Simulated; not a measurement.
# CH₆Sn with the probe Na+: a probe moved round a molecule

Aim: map the energy of CH₆Sn with the probe Na+ over two coordinates, and find its wells, ridges and stiffness.

Program: an electronic-structure code. Level of theory: RKS CAM-B3LYP-D4/def2-SVP. These are calculated values, not measurements.

## 1. The system as given

8 atoms, charge 0, spin multiplicity 1.

Atoms are counted from 1 here; the program's logs count them from 0.

Bond lengths: Sn1–C2 2.170 Å, Sn1–H6 1.730 Å, Sn1–H7 1.730 Å, Sn1–H8 1.730 Å, C2–H3 1.107 Å, C2–H4 1.107 Å, C2–H5 1.107 Å. Angles: C2–Sn1–H6 110.1°, C2–Sn1–H7 110.1°, C2–Sn1–H8 110.1°, H6–Sn1–H7 108.8°, H6–Sn1–H8 108.8°, H7–Sn1–H8 108.8°, Sn1–C2–H3 109.8°, Sn1–C2–H4 109.8°, Sn1–C2–H5 109.8°, H3–C2–H4 109.1°, H3–C2–H5 109.1°, H4–C2–H5 109.1°.

As a file:

```xyz
8
charge 0, multiplicity 1
Sn   -0.00174    0.00343   -1.00289
C     0.00198   -0.00398    1.16723
H    -1.03769    0.03187    1.54458
H     0.55511    0.87716    1.54436
H     0.49075   -0.92488    1.53825
H     1.62209   -0.02683   -1.60020
H    -0.78727    1.42880   -1.59088
H    -0.84324   -1.38556   -1.60045
```

This geometry comes from a loose relaxation at PBE in a small basis, which is not shown.

## 2. Geometry optimisation

input.yaml reads:

```yaml
crystal:
  periodic: [false, false, false]
  atoms:
    - { symbol: Sn, position_ang: [-0.001738, 0.003427, -1.002888] }
    - { symbol: C, position_ang: [0.001982, -0.003983, 1.167232] }
    - { symbol: H, position_ang: [-1.037692, 0.031871, 1.544581] }
    - { symbol: H, position_ang: [0.555108, 0.877165, 1.544363] }
    - { symbol: H, position_ang: [0.490753, -0.924877, 1.53825] }
    - { symbol: H, position_ang: [1.622094, -0.026832, -1.600202] }
    - { symbol: H, position_ang: [-0.787275, 1.428797, -1.590883] }
    - { symbol: H, position_ang: [-0.843241, -1.385558, -1.600453] }
basis:
  gaussian: { orbitals: def2-SVP }
hamiltonian:
  xc: { name: CAM-B3LYP }
  dispersion: d4
output:
  forces: true
relax:
  f_tol: 0.003
  max_steps: 120
```

Started as:

```console
$ dft run input.yaml --threads 1 --pin off --max-ram 2560MiB --backend cpu --events-out ev --progress --plain --runs-dir out
```

Output, cut to the lines that bear on the results:

```text
Warning: RAYON_NUM_THREADS=1 ignored (pool sized by the plan → 1); use --threads N
[...]
Functional definition: CAM-B3LYP
[...]
865 factors; integrals over basis functions are off by at most 3.3e-4 eV
272 factors; integrals over basis functions are off by at most 9.2e-7 eV
[...]
mean field -6963.34900822 eV, -255.8983561245 hartree, gradient 5.3e-5 eV, S^2 0.000000; 0 other end points of the search recorded, 0 dependent functions left out
[...]
reference -6963.34912977 eV, -255.8983605916 hartree; 17, 17 occupied and 53, 53 virtual orbitals, 865 factors
relax step   1: F+E_penalty+E_count = -6963.44466344 eV  Δ(F+E_penalty+E_count) = +0.000e0 eV  max|allowed force component| = 2.745e-1 eV/Å  Δτ_max = 0.0000 Å  (22 SCF iters, accepted)
[...]
relax step   4: F+E_penalty+E_count = -6963.45835817 eV  Δ(F+E_penalty+E_count) = -2.051e-5 eV  max|allowed force component| = 6.530e-3 eV/Å  Δτ_max = 0.0022 Å  (19 SCF iters, accepted)
[...]
relax step   5: F+E_penalty+E_count = -6963.45836928 eV  Δ(F+E_penalty+E_count) = -1.111e-5 eV  max|allowed force component| = 5.930e-4 eV/Å  Δτ_max = 0.0026 Å  (18 SCF iters, accepted)
865 factors; integrals over basis functions are off by at most 3.2e-4 eV
272 factors; integrals over basis functions are off by at most 8.9e-7 eV
[...]
mean field -6963.36234724 eV, -255.8988463245 hartree, gradient 6.8e-5 eV, S^2 0.000000; 1 other end points of the search recorded, 0 dependent functions left out
[...]
reference -6963.36246826 eV, -255.8988507721 hartree; 17, 17 occupied and 53, 53 virtual orbitals, 865 factors
Total energy: -6963.45849030 eV, -255.9023795170 hartree
Atom 0 at    -0.001686     0.003400    -0.996808 Å, force    -0.000453     0.000085     0.000593 eV/Å
Atom 1 at     0.002029    -0.003946     1.152891 Å, force     0.000263    -0.000060    -0.000343 eV/Å
Atom 2 at    -1.027840     0.024788     1.533556 Å, force    -0.000199    -0.000253    -0.000467 eV/Å
Atom 3 at     0.543965     0.872216     1.533677 Å, force    -0.000008     0.000266    -0.000092 eV/Å
Atom 4 at     0.491942    -0.912730     1.527657 Å, force     0.000400    -0.000041    -0.000018 eV/Å
Atom 5 at     1.605003    -0.030847    -1.586765 Å, force     0.000053    -0.000193     0.000373 eV/Å
Atom 6 at    -0.775279     1.415880    -1.577364 Å, force     0.000092     0.000458    -0.000064 eV/Å
Atom 7 at    -0.838144    -1.368752    -1.586844 Å, force    -0.000148    -0.000262     0.000017 eV/Å
Dipole moment:     0.000340    -0.000528     0.149463 e Å
```

It took 28 s on 1 thread of Arm Neoverse N1, shared host; peak memory 0.15 GiB.

Relaxation path:

```
step  energy from step 1 (eV)  largest force component (eV/Å)
   1                   0.0000                          0.2745
   2                  -0.0099                          0.1695
   3                  -0.0137                          0.0211
   4                  -0.0137                          0.0065
   5                  -0.0137                          0.0006
```

Distances of close pairs at the start and the end, largest changes first:

```
  bond  before (Å)  after (Å)  change (Å)
Sn1–C2       2.170      2.150      -0.020
Sn1–H7       1.730      1.712      -0.019
Sn1–H8       1.730      1.712      -0.019
Sn1–H6       1.730      1.712      -0.019
 C2–H5       1.107      1.098      -0.008
 C2–H4       1.107      1.098      -0.008
 C2–H3       1.107      1.098      -0.008
```

## 3. Setting up the map

The probe is moved over the molecule's main plane (x and y are the axes of that plane, centred on the molecule).

- x of the probe's Na atom: 19 values from −5.13 to 5.13 Å
- y of the probe's Na atom: 19 values from −5.13 to 5.13 Å

Nothing else is relaxed (molecule and probe rigid). Energies count from molecule and probe far apart, each relaxed in its own basis (no counterpoise correction). Points are written as (first, second).

The probe Na+ moves over a plane: the molecule's main plane. The molecule is turned into the frame of its main axes, as the inputs below show.

Of the runs on the grid, 3 are shown in the steps below; the others differ only in the two coordinates.

## 4. The run at (−3.42 Å, 1.14 Å)

input.yaml reads:

```yaml
crystal:
  periodic: [false, false, false]
  atoms:
    - { symbol: Sn, position_ang: [0.996816, 3.6e-05, 8.0e-06] }
    - { symbol: C, position_ang: [-1.1529, 4.0e-05, 1.1e-05] }
    - { symbol: H, position_ang: [-1.531686, -1.027871, -0.079235] }
    - { symbol: H, position_ang: [-1.531625, 0.582636, -0.850578] }
    - { symbol: H, position_ang: [-1.531612, 0.445374, 0.929853] }
    - { symbol: H, position_ang: [1.583878, 1.60417, 0.113056] }
    - { symbol: H, position_ang: [1.583527, -0.70426, -1.445789] }
    - { symbol: H, position_ang: [1.583603, -0.900125, 1.332674] }
    - { symbol: Na, position_ang: [-3.42, 1.14, 0.0] }
total_charge: 1
basis:
  gaussian: { orbitals: def2-SVP }
hamiltonian:
  xc: { name: CAM-B3LYP }
  dispersion: d4
output:
  forces: true
```

Started as:

```console
$ dft run input.yaml --threads 1 --pin off --max-ram 2560MiB --backend cpu --events-out ev --progress --plain --runs-dir out
```

Output, cut to the lines that bear on the results:

```text
Warning: RAYON_NUM_THREADS=1 ignored (pool sized by the plan → 1); use --threads N
[...]
[... 1 set-up line as earlier in the session ...]
[...]
933 factors; integrals over basis functions are off by at most 1.1e-3 eV
313 factors; integrals over basis functions are off by at most 4.1e-5 eV
[...]
mean field -11372.25047741 eV, -417.9224966565 hartree, gradient 6.3e-5 eV, S^2 0.000000; 0 other end points of the search recorded, 0 dependent functions left out
[...]
reference -11372.25063793 eV, -417.9225025557 hartree; 22, 22 occupied and 63, 63 virtual orbitals, 933 factors
Total energy: -11372.36792699 eV, -417.9268128491 hartree
Atom 0 at     0.996816     0.000036     0.000008 Å, force     1.192883    -0.066504    -0.002846 eV/Å
Atom 1 at    -1.152900     0.000040     0.000011 Å, force    -0.789253     0.046594     0.012429 eV/Å
Atom 2 at    -1.531686    -1.027871    -0.079235 Å, force     0.003973    -0.067521    -0.007123 eV/Å
Atom 3 at    -1.531625     0.582636    -0.850578 Å, force     0.381581     0.014108    -0.455642 eV/Å
Atom 4 at    -1.531612     0.445374     0.929853 Å, force     0.305294    -0.036288     0.429657 eV/Å
Atom 5 at     1.583878     1.604170     0.113056 Å, force    -0.239935    -0.028868    -0.002875 eV/Å
Atom 6 at     1.583527    -0.704260    -1.445789 Å, force    -0.254385     0.044535     0.061767 eV/Å
Atom 7 at     1.583603    -0.900125     1.332674 Å, force    -0.256495     0.053300    -0.057944 eV/Å
Atom 8 at    -3.420000     1.140000     0.000000 Å, force    -0.343663     0.040645     0.022575 eV/Å
Dipole moment:    -3.021824     0.799538     0.001913 e Å
```

Wall time 7.9 s (1 thread of Arm Neoverse N1, shared host); peak memory 0.18 GiB.

That is −0.372 eV from the zero.

## 5. The run at (5.13 Å, 5.13 Å)

input.yaml, as its differences from that of step 4:

```diff
@@ -11,3 +11,3 @@
     - { symbol: H, position_ang: [1.583603, -0.900125, 1.332674] }
-    - { symbol: Na, position_ang: [-3.42, 1.14, 0.0] }
+    - { symbol: Na, position_ang: [5.13, 5.13, 0.0] }
 total_charge: 1
```

Started as:

```console
$ dft run input.yaml --threads 1 --pin off --max-ram 2560MiB --backend cpu --events-out ev --progress --plain --runs-dir out
```

Output, cut to the lines that bear on the results:

```text
Warning: RAYON_NUM_THREADS=1 ignored (pool sized by the plan → 1); use --threads N
[...]
[... 1 set-up line as earlier in the session ...]
[...]
936 factors; integrals over basis functions are off by at most 1.1e-3 eV
312 factors; integrals over basis functions are off by at most 1.0e-4 eV
[...]
mean field -11371.97258391 eV, -417.9122842588 hartree, gradient 2.4e-5 eV, S^2 0.000000; 0 other end points of the search recorded, 0 dependent functions left out
[...]
reference -11371.97276964 eV, -417.9122910842 hartree; 22, 22 occupied and 63, 63 virtual orbitals, 936 factors
Total energy: -11372.07617689 eV, -417.9160912307 hartree
Atom 0 at     0.996816     0.000036     0.000008 Å, force    -0.262780    -0.374701    -0.008963 eV/Å
Atom 1 at    -1.152900     0.000040     0.000011 Å, force     0.041891     0.100579     0.003758 eV/Å
Atom 2 at    -1.531686    -1.027871    -0.079235 Å, force     0.045198     0.000156     0.000213 eV/Å
Atom 3 at    -1.531625     0.582636    -0.850578 Å, force    -0.003896    -0.012145    -0.000667 eV/Å
Atom 4 at    -1.531612     0.445374     0.929853 Å, force    -0.000356    -0.011412    -0.001179 eV/Å
Atom 5 at     1.583878     1.604170     0.113056 Å, force     0.117242     0.182060     0.005366 eV/Å
Atom 6 at     1.583527    -0.704260    -1.445789 Å, force     0.050087     0.075961     0.009802 eV/Å
Atom 7 at     1.583603    -0.900125     1.332674 Å, force     0.048039     0.078594    -0.009513 eV/Å
Atom 8 at     5.130000     5.130000     0.000000 Å, force    -0.035425    -0.039094     0.001183 eV/Å
Dipole moment:     3.500947     4.225525    -0.001791 e Å
```

Wall time 6.8 s (1 thread of Arm Neoverse N1, shared host); peak memory 0.18 GiB.

On the map this point reads −0.080 eV.

## 6. Point (2.85 Å, 3.42 Å)

input.yaml, as its differences from that of step 5:

```diff
@@ -11,3 +11,3 @@
     - { symbol: H, position_ang: [1.583603, -0.900125, 1.332674] }
-    - { symbol: Na, position_ang: [5.13, 5.13, 0.0] }
+    - { symbol: Na, position_ang: [2.85, 3.42, 0.0] }
 total_charge: 1
```

Started as:

```console
$ dft run input.yaml --threads 1 --pin off --max-ram 2560MiB --backend cpu --events-out ev --progress --plain --runs-dir out
```

Output, cut to the lines that bear on the results:

```text
Warning: RAYON_NUM_THREADS=1 ignored (pool sized by the plan → 1); use --threads N
[...]
[... 1 set-up line as earlier in the session ...]
[...]
935 factors; integrals over basis functions are off by at most 1.1e-3 eV
311 factors; integrals over basis functions are off by at most 6.2e-5 eV
[...]
mean field -11372.43272800 eV, -417.9291942424 hartree, gradient 3.7e-5 eV, S^2 0.000000; 0 other end points of the search recorded, 0 dependent functions left out
[...]
reference -11372.43288846 eV, -417.9292001391 hartree; 22, 22 occupied and 63, 63 virtual orbitals, 935 factors
Total energy: -11372.55079822 eV, -417.9335332427 hartree
Atom 0 at     0.996816     0.000036     0.000008 Å, force    -0.679159    -1.414886    -0.061256 eV/Å
Atom 1 at    -1.152900     0.000040     0.000011 Å, force     0.071601     0.381329     0.020404 eV/Å
Atom 2 at    -1.531686    -1.027871    -0.079235 Å, force     0.149097    -0.036568    -0.003721 eV/Å
Atom 3 at    -1.531625     0.582636    -0.850578 Å, force    -0.015795    -0.029266    -0.001723 eV/Å
Atom 4 at    -1.531612     0.445374     0.929853 Å, force    -0.006842    -0.026600    -0.002094 eV/Å
Atom 5 at     1.583878     1.604170     0.113056 Å, force     0.292592     0.627875     0.021415 eV/Å
Atom 6 at     1.583527    -0.704260    -1.445789 Å, force     0.109994     0.264009     0.043095 eV/Å
Atom 7 at     1.583603    -0.900125     1.332674 Å, force     0.109352     0.275455    -0.025153 eV/Å
Atom 8 at     2.850000     3.420000     0.000000 Å, force    -0.030841    -0.041348     0.009033 eV/Å
Dipole moment:     1.353751     2.393942    -0.008138 e Å
```

Run time: 7.4 s. Hardware: 1 thread of Arm Neoverse N1, shared host; peak memory 0.18 GiB.

That is −0.555 eV from the zero.

## 7. The map

273 points were computed, and 88 have no value (skipped by design, atoms too close, or no result). Energies in eV, from molecule and probe far apart, each relaxed in its own basis (no counterpoise correction); the table lists every other line.

| y of the probe's Na atom (Å) ↓, x of the probe's Na atom (Å) → | −5.13 | −3.99 | −2.85 | −1.71 | −0.57 | 0.57 | 1.71 | 2.85 | 3.99 | 5.13 |
| --- | --- | --- | --- | --- | --- | --- | --- | --- | --- | --- |
| 5.13 | 0.007 | −0.006 | −0.027 | −0.061 | −0.117 | −0.186 | −0.223 | −0.194 | −0.132 | −0.080 |
| 3.99 | −0.009 | −0.044 | −0.100 | −0.174 | −0.297 | −0.465 | −0.536 | −0.464 | −0.273 | −0.137 |
| 2.85 | −0.047 | −0.146 | −0.288 | −0.321 | −0.431 | 0.134 | – | −0.411 | −0.467 | −0.209 |
| 1.71 | −0.110 | −0.324 | −0.192 | – | – | – | – | – | −0.468 | −0.256 |
| 0.57 | −0.166 | −0.439 | – | – | – | – | – | – | −0.388 | −0.264 |
| −0.57 | −0.166 | −0.431 | – | – | – | – | – | – | −0.388 | −0.263 |
| −1.71 | −0.110 | −0.315 | – | – | – | – | – | 0.090 | −0.445 | −0.239 |
| −2.85 | −0.046 | −0.144 | −0.205 | −0.079 | −0.197 | −0.262 | −0.383 | −0.486 | −0.352 | −0.175 |
| −3.99 | −0.007 | −0.041 | −0.090 | −0.134 | −0.177 | −0.247 | −0.304 | −0.274 | −0.184 | −0.108 |
| −5.13 | 0.009 | −0.001 | −0.017 | −0.037 | −0.062 | −0.093 | −0.116 | −0.113 | −0.088 | −0.062 |

The largest force on an atom (eV/Å) at each point:

| y of the probe's Na atom (Å) ↓, x of the probe's Na atom (Å) → | −5.13 | −3.99 | −2.85 | −1.71 | −0.57 | 0.57 | 1.71 | 2.85 | 3.99 | 5.13 |
| --- | --- | --- | --- | --- | --- | --- | --- | --- | --- | --- |
| 5.13 | 0.29 | 0.34 | 0.41 | 0.49 | 0.62 | 0.77 | 0.83 | 0.76 | 0.60 | 0.46 |
| 3.99 | 0.36 | 0.45 | 0.56 | 0.70 | 0.96 | 1.30 | 1.46 | 1.24 | 0.89 | 0.60 |
| 2.85 | 0.46 | 0.63 | 0.84 | 1.12 | 1.61 | 2.98 | – | 1.82 | 1.22 | 0.73 |
| 1.71 | 0.58 | 0.87 | 1.25 | – | – | – | – | – | 1.46 | 0.78 |
| 0.57 | 0.66 | 1.06 | – | – | – | – | – | – | 1.57 | 0.74 |
| −0.57 | 0.66 | 1.06 | – | – | – | – | – | – | 1.56 | 0.73 |
| −1.71 | 0.58 | 0.87 | – | – | – | – | – | 3.68 | 1.39 | 0.72 |
| −2.85 | 0.46 | 0.63 | 0.86 | 1.08 | 1.35 | 1.94 | 1.99 | 1.49 | 0.92 | 0.63 |
| −3.99 | 0.36 | 0.45 | 0.54 | 0.64 | 0.72 | 0.83 | 0.90 | 0.82 | 0.66 | 0.50 |
| −5.13 | 0.28 | 0.33 | 0.38 | 0.43 | 0.48 | 0.53 | 0.56 | 0.54 | 0.47 | 0.39 |

## 8. Results

```
                                            quantity                                                                              value
                                        lowest point                                (2.85 Å, 3.42 Å) [nearest 1 H at 2.22 Å], −0.555 eV
highest computed point (blank points may lie higher)                                       (−2.28 Å, 1.71 Å), 1.328 eV above the lowest
                     largest force on an atom (eV/Å)  0.28 at (−5.13 Å, −5.13 Å) to 5.07 at (−2.28 Å, 1.71 Å); 1.57 at the lowest point
                             time for the whole task                                                    35 min on 1 thread, shared host
```

In words: The lowest computed point is at (2.85 Å, 3.42 Å) [nearest 1 H at 2.22 Å], −0.555 eV from molecule and probe far apart, each relaxed in its own basis (no counterpoise correction). The grid is coarse, so the lowest point of the scanned range may lie between grid points; coordinates that were held can hide deeper minima. The highest computed point, (−2.28 Å, 1.71 Å) [nearest 1 H at 1.60 Å], lies 1.328 eV above the lowest. Between some neighbouring points the energy changes steeply, from close contacts of the rigid frames or a change of state; the map doesn't tell which. No counterpoise correction was made, so wells between separate parts tend to come out somewhat too deep.
